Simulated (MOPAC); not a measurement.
# AlSiNH6O (SMILES [NH2][AlH][SiH2]O): MNDOD

We compute a structure relaxation of AlSiNH6O. 

Program for the calculation: MOPAC 23.2.5.

4 further runs of the same task are left out: 1 that didn't finish, 3 set aside as unsound or not needed.

### Step 1. The molecule

AlSiNH6O: 10 atoms, total charge 0, spin state singlet. As SMILES, `[NH2][AlH][SiH2]O`. All atoms were displaced at random from a relaxed shape. The run starts from this shape.

Bond lengths: N1–Al2 1.763 Å, Al2–Si3 2.451 Å, Si3–O4 1.683 Å, N1–H5 1.030 Å, N1–H6 1.014 Å, Al2–H7 1.580 Å, Si3–H8 1.474 Å, Si3–H9 1.475 Å, O4–H10 0.972 Å. Some angles: N1–Al2–Si3 115.7°, Al2–Si3–O4 112.0°, N1–Al2–H7 117.2°, Si3–Al2–H7 127.0°, Al2–N1–H5 126.5°, Al2–N1–H6 126.9°, Al2–Si3–H8 111.8°, Al2–Si3–H9 112.5°, O4–Si3–H8 110.1°, O4–Si3–H9 103.9°.

### Step 2. A geometry optimisation at MNDOD

run.mop reads:

```
MNDOD CYCLES=300 PRECISE GNORM=0.05 DISP GRADIENTS AUX(PRECISION=6) THREADS=1

[NH2][AlH][SiH2]O
N -0.442960 1 1.932205 1 -0.474961 1
Al 0.171417 1 0.928333 1 0.837161 1
Si 0.506028 1 -1.439240 1 0.298911 1
O -0.104946 1 -1.832844 1 -1.218614 1
H -0.648293 1 2.940926 1 -0.431191 1
H -0.600232 1 1.649105 1 -1.435623 1
H 0.405402 1 1.628053 1 2.234129 1
H -0.077042 1 -2.321546 1 1.325030 1
H 1.933656 1 -1.801014 1 0.212009 1
H -1.061763 1 -1.700799 1 -1.327194 1
```

On the command line:

```console
mopac run.mop
```

run.out:

```text
MOPAC v23.2.5
MNDOD CALCULATION RESULTS

 *  MNDOD      - The MNDOD Hamiltonian to be used
 *  PRECISE    - TIGHTER CRITERIA TO BE USED
 *  THREADS=1  - MULTI-THREADING NOT USED
 *  CYCLES=    - DO A MAXIMUM OF 300 STEPS
 *  GNORM      - EXIT WHEN GRADIENT NORM DROPS BELOW 0.050
 *  AUX        - OUTPUT AUXILIARY INFORMATION
 *  GRADIENTS  - ALL GRADIENTS TO BE PRINTED
 *  DISP       - PRINT DISPERSION AND HYDROGEN BOND ENERGIES
MNDOD CYCLES=300 PRECISE GNORM=0.05 DISP GRADIENTS AUX(PRECISION=6) THREADS=1

 [NH2][AlH][SiH2]O
   ATOM   CHEMICAL          X               Y               Z
  NUMBER   SYMBOL      (ANGSTROMS)     (ANGSTROMS)     (ANGSTROMS)

     1       N         -0.44296000  *   1.93220500  *  -0.47496100  *
     2      Al          0.17141700  *   0.92833300  *   0.83716100  *
     3      Si          0.50602800  *  -1.43924000  *   0.29891100  *
     4       O         -0.10494600  *  -1.83284400  *  -1.21861400  *
     5       H         -0.64829300  *   2.94092600  *  -0.43119100  *
     6       H         -0.60023200  *   1.64910500  *  -1.43562300  *
     7       H          0.40540200  *   1.62805300  *   2.23412900  *
     8       H         -0.07704200  *  -2.32154600  *   1.32503000  *
     9       H          1.93365600  *  -1.80101400  *   0.21200900  *
    10       H         -1.06176300  *  -1.70079900  *  -1.32719400  *

          CARTESIAN COORDINATES

    NO.       ATOM           X           Y           Z

     1         N         -0.4430      1.9322     -0.4750
     2        Al          0.1714      0.9283      0.8372
     3        Si          0.5060     -1.4392      0.2989
     4         O         -0.1049     -1.8328     -1.2186
     5         H         -0.6483      2.9409     -0.4312
     6         H         -0.6002      1.6491     -1.4356
     7         H          0.4054      1.6281      2.2341
     8         H         -0.0770     -2.3215      1.3250
     9         H          1.9337     -1.8010      0.2120
    10         H         -1.0618     -1.7008     -1.3272

           Empirical Formula: H6 N O Al Si  =    10 atoms

      MOLECULAR POINT GROUP   :   C1

      RHF CALCULATION, NO. OF DOUBLY OCCUPIED LEVELS = 12

          Geometry optimization using EF

          DIAGONAL MATRIX USED AS START HESSIAN

 CYCLE:     1 TIME:   0.008 TIME LEFT:  2.00D  GRAD.:   119.790 HEAT: -61.12642
 CYCLE:     2 TIME:   0.012 TIME LEFT:  2.00D  GRAD.:    86.157 HEAT: -64.50210
 CYCLE:     3 TIME:   0.008 TIME LEFT:  2.00D  GRAD.:    56.983 HEAT: -67.29099
 CYCLE:     4 TIME:   0.012 TIME LEFT:  2.00D  GRAD.:    67.753 HEAT: -67.95226
 CYCLE:     5 TIME:   0.004 TIME LEFT:  2.00D  GRAD.:    35.412 HEAT: -69.16834
 CYCLE:     6 TIME:   0.012 TIME LEFT:  2.00D  GRAD.:    40.684 HEAT: -69.58142
 CYCLE:     7 TIME:   0.004 TIME LEFT:  2.00D  GRAD.:    27.503 HEAT: -70.08999
 CYCLE:     8 TIME:   0.008 TIME LEFT:  2.00D  GRAD.:    27.264 HEAT: -70.54431
 CYCLE:     9 TIME:   0.004 TIME LEFT:  2.00D  GRAD.:    11.536 HEAT: -70.87906
 CYCLE:    10 TIME:   0.008 TIME LEFT:  2.00D  GRAD.:     9.350 HEAT: -71.01902
 CYCLE:    11 TIME:   0.004 TIME LEFT:  2.00D  GRAD.:     5.628 HEAT: -71.08307
 CYCLE:    12 TIME:   0.004 TIME LEFT:  2.00D  GRAD.:     7.512 HEAT: -71.20408
 CYCLE:    13 TIME:   0.008 TIME LEFT:  2.00D  GRAD.:     6.658 HEAT: -71.27716
 CYCLE:    14 TIME:   0.004 TIME LEFT:  2.00D  GRAD.:     3.273 HEAT: -71.30973
 CYCLE:    15 TIME:   0.004 TIME LEFT:  2.00D  GRAD.:     2.228 HEAT: -71.32228
 CYCLE:    16 TIME:   0.008 TIME LEFT:  2.00D  GRAD.:     3.402 HEAT: -71.33759
 CYCLE:    17 TIME:   0.004 TIME LEFT:  2.00D  GRAD.:     4.651 HEAT: -71.36705
 CYCLE:    18 TIME:   0.008 TIME LEFT:  2.00D  GRAD.:     5.300 HEAT: -71.41631
 CYCLE:    19 TIME:   0.004 TIME LEFT:  2.00D  GRAD.:     4.780 HEAT: -71.45956
 CYCLE:    20 TIME:   0.008 TIME LEFT:  2.00D  GRAD.:     6.558 HEAT: -71.54671
 CYCLE:    21 TIME:   0.004 TIME LEFT:  2.00D  GRAD.:     3.164 HEAT: -71.56435
 CYCLE:    22 TIME:   0.004 TIME LEFT:  2.00D  GRAD.:     2.385 HEAT: -71.58099
 CYCLE:    23 TIME:   0.008 TIME LEFT:  2.00D  GRAD.:     3.017 HEAT: -71.59675
 CYCLE:    24 TIME:   0.004 TIME LEFT:  2.00D  GRAD.:     3.588 HEAT: -71.61658
 CYCLE:    25 TIME:   0.004 TIME LEFT:  2.00D  GRAD.:     2.485 HEAT: -71.63023
 CYCLE:    26 TIME:   0.008 TIME LEFT:  2.00D  GRAD.:     2.199 HEAT: -71.64191
 CYCLE:    27 TIME:   0.004 TIME LEFT:  2.00D  GRAD.:     2.510 HEAT: -71.64926
 CYCLE:    28 TIME:   0.008 TIME LEFT:  2.00D  GRAD.:     4.604 HEAT: -71.67106
 CYCLE:    29 TIME:   0.004 TIME LEFT:  2.00D  GRAD.:     2.598 HEAT: -71.68570
 CYCLE:    30 TIME:   0.004 TIME LEFT:  2.00D  GRAD.:     2.426 HEAT: -71.69586
 CYCLE:    31 TIME:   0.008 TIME LEFT:  2.00D  GRAD.:     2.785 HEAT: -71.70401
 CYCLE:    32 TIME:   0.004 TIME LEFT:  2.00D  GRAD.:     3.293 HEAT: -71.71099
 CYCLE:    33 TIME:   0.004 TIME LEFT:  2.00D  GRAD.:     3.398 HEAT: -71.72340
 CYCLE:    34 TIME:   0.008 TIME LEFT:  2.00D  GRAD.:     2.766 HEAT: -71.73028
 CYCLE:    35 TIME:   0.004 TIME LEFT:  2.00D  GRAD.:    10.163 HEAT: -71.73467
 CYCLE:    36 TIME:   0.012 TIME LEFT:  2.00D  GRAD.:     7.063 HEAT: -71.74093
 CYCLE:    37 TIME:   0.004 TIME LEFT:  2.00D  GRAD.:     2.328 HEAT: -71.76019
 CYCLE:    38 TIME:   0.008 TIME LEFT:  2.00D  GRAD.:     3.537 HEAT: -71.76935
 CYCLE:    39 TIME:   0.008 TIME LEFT:  2.00D  GRAD.:     9.749 HEAT: -71.79541
 CYCLE:    40 TIME:   0.008 TIME LEFT:  2.00D  GRAD.:    10.041 HEAT: -71.82665
 CYCLE:    41 TIME:   0.004 TIME LEFT:  2.00D  GRAD.:    24.101 HEAT: -71.86511
 CYCLE:    42 TIME:   0.016 TIME LEFT:  2.00D  GRAD.:    20.424 HEAT: -71.88216
 CYCLE:    43 TIME:   0.008 TIME LEFT:  2.00D  GRAD.:     2.677 HEAT: -72.01010
 CYCLE:    44 TIME:   0.004 TIME LEFT:  2.00D  GRAD.:     9.253 HEAT: -72.08182
 CYCLE:    45 TIME:   0.004 TIME LEFT:  2.00D  GRAD.:    17.805 HEAT: -72.15400
 CYCLE:    46 TIME:   0.008 TIME LEFT:  2.00D  GRAD.:    17.016 HEAT: -72.26386
 CYCLE:    47 TIME:   0.004 TIME LEFT:  2.00D  GRAD.:    21.011 HEAT: -72.45982
 CYCLE:    48 TIME:   0.023 TIME LEFT:  2.00D  GRAD.:     6.218 HEAT: -72.55141
 CYCLE:    49 TIME:   0.004 TIME LEFT:  2.00D  GRAD.:     3.658 HEAT: -72.59776
 CYCLE:    50 TIME:   0.004 TIME LEFT:  2.00D  GRAD.:     5.705 HEAT: -72.65073
 CYCLE:    51 TIME:   0.008 TIME LEFT:  2.00D  GRAD.:     7.812 HEAT: -72.72670
 CYCLE:    52 TIME:   0.004 TIME LEFT:  2.00D  GRAD.:    17.094 HEAT: -72.90383
 CYCLE:    53 TIME:   0.008 TIME LEFT:  2.00D  GRAD.:    17.699 HEAT: -73.09431
 CYCLE:    54 TIME:   0.023 TIME LEFT:  2.00D  GRAD.:     9.836 HEAT: -73.15214
 CYCLE:    55 TIME:   0.008 TIME LEFT:  2.00D  GRAD.:     3.882 HEAT: -73.17875
 CYCLE:    56 TIME:   0.004 TIME LEFT:  2.00D  GRAD.:     2.721 HEAT: -73.20296
 CYCLE:    57 TIME:   0.008 TIME LEFT:  2.00D  GRAD.:     2.666 HEAT: -73.23672
 CYCLE:    58 TIME:   0.004 TIME LEFT:  2.00D  GRAD.:     3.617 HEAT: -73.27782
 CYCLE:    59 TIME:   0.004 TIME LEFT:  2.00D  GRAD.:     7.780 HEAT: -73.30438
 CYCLE:    60 TIME:   0.008 TIME LEFT:  2.00D  GRAD.:     2.808 HEAT: -73.31866
 CYCLE:    61 TIME:   0.004 TIME LEFT:  2.00D  GRAD.:     1.339 HEAT: -73.32911
 CYCLE:    62 TIME:   0.008 TIME LEFT:  2.00D  GRAD.:     1.645 HEAT: -73.33283
 CYCLE:    63 TIME:   0.004 TIME LEFT:  2.00D  GRAD.:     0.674 HEAT: -73.33438
 CYCLE:    64 TIME:   0.004 TIME LEFT:  2.00D  GRAD.:     0.702 HEAT: -73.33571
 CYCLE:    65 TIME:   0.008 TIME LEFT:  2.00D  GRAD.:     0.687 HEAT: -73.33647
 CYCLE:    66 TIME:   0.004 TIME LEFT:  2.00D  GRAD.:     0.604 HEAT: -73.33724
 CYCLE:    67 TIME:   0.008 TIME LEFT:  2.00D  GRAD.:     0.603 HEAT: -73.33781
 CYCLE:    68 TIME:   0.004 TIME LEFT:  2.00D  GRAD.:     1.260 HEAT: -73.34126
 CYCLE:    69 TIME:   0.004 TIME LEFT:  2.00D  GRAD.:     0.993 HEAT: -73.34285
 CYCLE:    70 TIME:   0.008 TIME LEFT:  2.00D  GRAD.:     0.566 HEAT: -73.34451
 CYCLE:    71 TIME:   0.004 TIME LEFT:  2.00D  GRAD.:     0.216 HEAT: -73.34505
 CYCLE:    72 TIME:   0.008 TIME LEFT:  2.00D  GRAD.:     0.184 HEAT: -73.34509
 CYCLE:    73 TIME:   0.004 TIME LEFT:  2.00D  GRAD.:     0.218 HEAT: -73.34521
 CYCLE:    74 TIME:   0.004 TIME LEFT:  2.00D  GRAD.:     0.152 HEAT: -73.34525
 CYCLE:    75 TIME:   0.008 TIME LEFT:  2.00D  GRAD.:     0.108 HEAT: -73.34528
 CYCLE:    76 TIME:   0.004 TIME LEFT:  2.00D  GRAD.:     0.080 HEAT: -73.34529
 CYCLE:    77 TIME:   0.004 TIME LEFT:  2.00D  GRAD.:     0.062 HEAT: -73.34529
 CYCLE:    78 TIME:   0.004 TIME LEFT:  2.00D  GRAD.:     0.016 HEAT: -73.34529

     GRADIENT =  0.01641 IS LESS THAN CUTOFF =  0.05000

 -------------------------------------------------------------------------------
 MNDOD CYCLES=300 PRECISE GNORM=0.05 DISP GRADIENTS AUX(PRECISION=6) THREADS=1

 [NH2][AlH][SiH2]O

     GEOMETRY OPTIMISED USING EIGENVECTOR FOLLOWING (EF).
     SCF FIELD WAS ACHIEVED

                              MNDOD CALCULATION

          FINAL HEAT OF FORMATION =        -73.34529 KCAL/MOL =    -306.87670 KJ/MOL

          TOTAL ENERGY            =     -17330.57482 KCAL/MOL = ELECTRONIC ENERGY + CORE-CORE REPULSION
          ENERGY OF ATOMS         =      17257.22953 KCAL/MOL
                              SUM =        -73.34529 KCAL/MOL
          DISPERSION ENERGY       =          0.00000 KCAL/MOL
                              SUM =        -73.34529 KCAL/MOL = FINAL HEAT OF FORMATION

          TOTAL ENERGY            =       -751.51012 EV
          ELECTRONIC ENERGY       =      -2012.04909 EV
          CORE-CORE REPULSION     =       1260.53897 EV
          COSMO AREA              =        133.93 SQUARE ANGSTROMS
          COSMO VOLUME            =        126.28 CUBIC ANGSTROMS

          GRADIENT NORM           =          0.01641          =       0.00519 PER ATOM
          IONIZATION POTENTIAL    =         10.366294 EV
          HOMO LUMO ENERGIES (EV) =        -10.366  0.361
          NO. OF FILLED LEVELS    =         12
          MOLECULAR WEIGHT        =         91.1205         POINT GROUP:  Cs

          MOLECULAR DIMENSIONS (Angstroms)

            Atom       Atom       Distance
            H    10    H     5     5.77037
            H     7    H     6     3.74763
            H     9    H     8     2.28284

          SCF CALCULATIONS        =         93

          WALL-CLOCK TIME         =      0.516 SECONDS
          COMPUTATION TIME        =      0.514 SECONDS

       FINAL  POINT  AND  DERIVATIVES

   PARAMETER     ATOM    TYPE            VALUE        GRADIENT
      1          1  N    CARTESIAN X    -0.463077     -0.003514  KCAL/ANGSTROM
      2          1  N    CARTESIAN Y     2.012520      0.002524  KCAL/ANGSTROM
      3          1  N    CARTESIAN Z    -0.435197      0.001395  KCAL/ANGSTROM
      4          2 Al    CARTESIAN X     0.243674      0.001456  KCAL/ANGSTROM
      5          2 Al    CARTESIAN Y     0.876000     -0.000245  KCAL/ANGSTROM
      6          2 Al    CARTESIAN Z     0.759407     -0.001667  KCAL/ANGSTROM
      7          3 Si    CARTESIAN X     0.413294      0.002106  KCAL/ANGSTROM
      8          3 Si    CARTESIAN Y    -1.363896      0.001474  KCAL/ANGSTROM
      9          3 Si    CARTESIAN Z     0.335353      0.001695  KCAL/ANGSTROM
     10          4  O    CARTESIAN X    -0.226955     -0.011280  KCAL/ANGSTROM
     11          4  O    CARTESIAN Y    -1.743224      0.002051  KCAL/ANGSTROM
     12          4  O    CARTESIAN Z    -1.214843      0.000019  KCAL/ANGSTROM
     13          5  H    CARTESIAN X    -0.559934      0.003809  KCAL/ANGSTROM
     14          5  H    CARTESIAN Y     3.002981     -0.002076  KCAL/ANGSTROM
     15          5  H    CARTESIAN Z    -0.300299      0.001198  KCAL/ANGSTROM
     16          6  H    CARTESIAN X    -0.823219      0.003042  KCAL/ANGSTROM
     17          6  H    CARTESIAN Y     1.765011     -0.000372  KCAL/ANGSTROM
     18          6  H    CARTESIAN Z    -1.339381     -0.001309  KCAL/ANGSTROM
     19          7  H    CARTESIAN X     0.740528     -0.003564  KCAL/ANGSTROM
     20          7  H    CARTESIAN Y     1.324596      0.000159  KCAL/ANGSTROM
     21          7  H    CARTESIAN Z     2.046332      0.000780  KCAL/ANGSTROM
     22          8  H    CARTESIAN X    -0.267790      0.001636  KCAL/ANGSTROM
     23          8  H    CARTESIAN Y    -2.099926     -0.000512  KCAL/ANGSTROM
     24          8  H    CARTESIAN Z     1.365540     -0.000884  KCAL/ANGSTROM
     25          9  H    CARTESIAN X     1.789855      0.002424  KCAL/ANGSTROM
     26          9  H    CARTESIAN Y    -1.766784      0.002103  KCAL/ANGSTROM
     27          9  H    CARTESIAN Z     0.434408      0.000396  KCAL/ANGSTROM
     28         10  H    CARTESIAN X    -0.250948      0.003886  KCAL/ANGSTROM
     29         10  H    CARTESIAN Y    -2.614579     -0.005106  KCAL/ANGSTROM
     30         10  H    CARTESIAN Z    -1.582768     -0.001623  KCAL/ANGSTROM

   ATOM   CHEMICAL          X               Y               Z
  NUMBER   SYMBOL      (ANGSTROMS)     (ANGSTROMS)     (ANGSTROMS)

     1       N         -0.46307731  *   2.01251999  *  -0.43519746  *
     2      Al          0.24367433  *   0.87600046  *   0.75940749  *
     3      Si          0.41329439  *  -1.36389567  *   0.33535291  *
     4       O         -0.22695457  *  -1.74322372  *  -1.21484322  *
     5       H         -0.55993383  *   3.00298056  *  -0.30029948  *
     6       H         -0.82321931  *   1.76501072  *  -1.33938110  *
     7       H          0.74052801  *   1.32459631  *   2.04633165  *
     8       H         -0.26778971  *  -2.09992645  *   1.36553960  *
     9       H          1.78985490  *  -1.76678427  *   0.43440793  *
    10       H         -0.25094777  *  -2.61457900  *  -1.58276831  *

                             CARTESIAN COORDINATES

   1    N       -0.463077307     2.012519995    -0.435197457
   2   Al        0.243674333     0.876000459     0.759407494
   3   Si        0.413294385    -1.363895671     0.335352912
   4    O       -0.226954569    -1.743223717    -1.214843218
   5    H       -0.559933834     3.002980561    -0.300299478
   6    H       -0.823219314     1.765010718    -1.339381104
   7    H        0.740528015     1.324596307     2.046331650
   8    H       -0.267789706    -2.099926446     1.365539598
   9    H        1.789854903    -1.766784270     0.434407926
  10    H       -0.250947770    -2.614578999    -1.582768305

           Empirical Formula: H6 N O Al Si  =    10 atoms

      MOLECULAR POINT GROUP   :   Cs

                  EIGENVALUES
 -40.65761 -32.64198 -19.98190 -17.59732 -17.10928 -15.77745 -14.27157 -13.80622
 -13.15169 -12.49470 -10.98899 -10.36629   0.36067   1.40015   2.02557   2.73855
   2.93590   3.07321   3.57956   5.64043   6.03915   6.25072  11.79454  12.19759
  12.67636  13.08047  13.52670  13.71589  13.94582  14.80157  14.88882  15.82365

              NET ATOMIC CHARGES AND DIPOLE CONTRIBUTIONS

  ATOM NO.   TYPE          CHARGE      No. of ELECS.   s-Pop       p-Pop       d-Pop
    1          N          -0.469298        5.4693     1.49520     3.97409
    2         Al           0.497797        2.5022     0.86308     1.40869     0.23044
    3         Si           0.628298        3.3717     1.08467     1.98279     0.30425
    4          O          -0.438014        6.4380     1.74789     4.69012
    5          H           0.154145        0.8459     0.84586
    6          H           0.158669        0.8413     0.84133
    7          H          -0.271513        1.2715     1.27151
    8          H          -0.249085        1.2491     1.24908
    9          H          -0.249225        1.2492     1.24922
   10          H           0.238227        0.7618     0.76177
 DIPOLE           X         Y         Z       TOTAL
 POINT-CHG.    -0.766     0.586    -1.512     1.793
 HYBRID        -0.093    -0.358    -0.345     0.506
 SUM           -0.859     0.229    -1.857     2.059

          ATOMIC ORBITAL ELECTRON POPULATIONS

     Atom    s        px        py        pz      x^2-y^2     xz        z^2       yz        xy
    1  N   1.49520   1.64551   1.11185   1.21674
    2 Al   0.86308   0.25690   0.64382   0.50797   0.05157   0.03336   0.05714   0.04932   0.03905
    3 Si   1.08467   0.62662   0.83224   0.52392   0.05833   0.07250   0.08784   0.06374   0.02184
    4  O   1.74789   1.81664   1.35970   1.51378
    5  H   0.84586
    6  H   0.84133
    7  H   1.27151
    8  H   1.24908
    9  H   1.24922
   10  H   0.76177

 *                    *
 * JOB ENDED NORMALLY *
 *                    *

 TOTAL JOB TIME:             0.52 SECONDS

 == MOPAC DONE ==
```

Wall time 0.55 s (1 thread of Arm Neoverse N1, shared host).

Steps, from the record of the run:

```tsv
step	energy from the first frame kept (eV)	largest force (eV/Å)
0	0.0000	2.6696
4	-0.3487	0.8629
8	-0.4229	0.2473
12	-0.4402	0.1769
16	-0.4441	0.0978
20	-0.4526	0.0867
24	-0.4555	0.0569
28	-0.4579	0.0588
32	-0.4595	0.1079
36	-0.4611	0.0522
40	-0.4657	0.7358
44	-0.4782	0.5519
48	-0.4974	0.0908
52	-0.5190	0.5337
56	-0.5252	0.0708
60	-0.5292	0.0275
64	-0.5295	0.0126
68	-0.5298	0.0216
72	-0.5299	0.0056
76	-0.5299	0.0018
77	-0.5299	0.0005
```

After the run. Bond lengths: N1–Al2 1.794 Å, Al2–Si3 2.286 Å, Si3–O4 1.720 Å, N1–H5 1.004 Å, N1–H6 1.004 Å, Al2–H7 1.451 Å, Si3–H8 1.438 Å, Si3–H9 1.438 Å, O4–H10 0.946 Å. Some angles: N1–Al2–Si3 121.8°, Al2–Si3–O4 110.8°, N1–Al2–H7 122.0°, Si3–Al2–H7 116.2°, Al2–N1–H5 125.0°, Al2–N1–H6 125.8°, Al2–Si3–H8 109.5°, Al2–Si3–H9 109.4°, O4–Si3–H8 110.9°, O4–Si3–H9 110.9°.

### Step 3. Outcome

Level: MNDOD.

| quantity | value |
| --- | --- |
| total energy at the end | -27.61749 Eh |
| dipole moment | 2.06 D |
| HOMO energy | -10.37 eV |
| LUMO energy | 0.36 eV |
| HOMO–LUMO gap | 10.73 eV |
| heat of formation | -73.3 kcal/mol |

**Reading.** At the final geometry: Bond lengths: N1–Al2 1.794 Å, Al2–Si3 2.286 Å, Si3–O4 1.720 Å, N1–H5 1.004 Å, N1–H6 1.004 Å, Al2–H7 1.451 Å, Si3–H8 1.438 Å, Si3–H9 1.438 Å, O4–H10 0.946 Å. Some angles: N1–Al2–Si3 121.8°, Al2–Si3–O4 110.8°, N1–Al2–H7 122.0°, Si3–Al2–H7 116.2°, Al2–N1–H5 125.0°, Al2–N1–H6 125.8°, Al2–Si3–H8 109.5°, Al2–Si3–H9 109.4°, O4–Si3–H8 110.9°, O4–Si3–H9 110.9°. The optimisation took 77 steps and changed the energy by -0.530 eV.
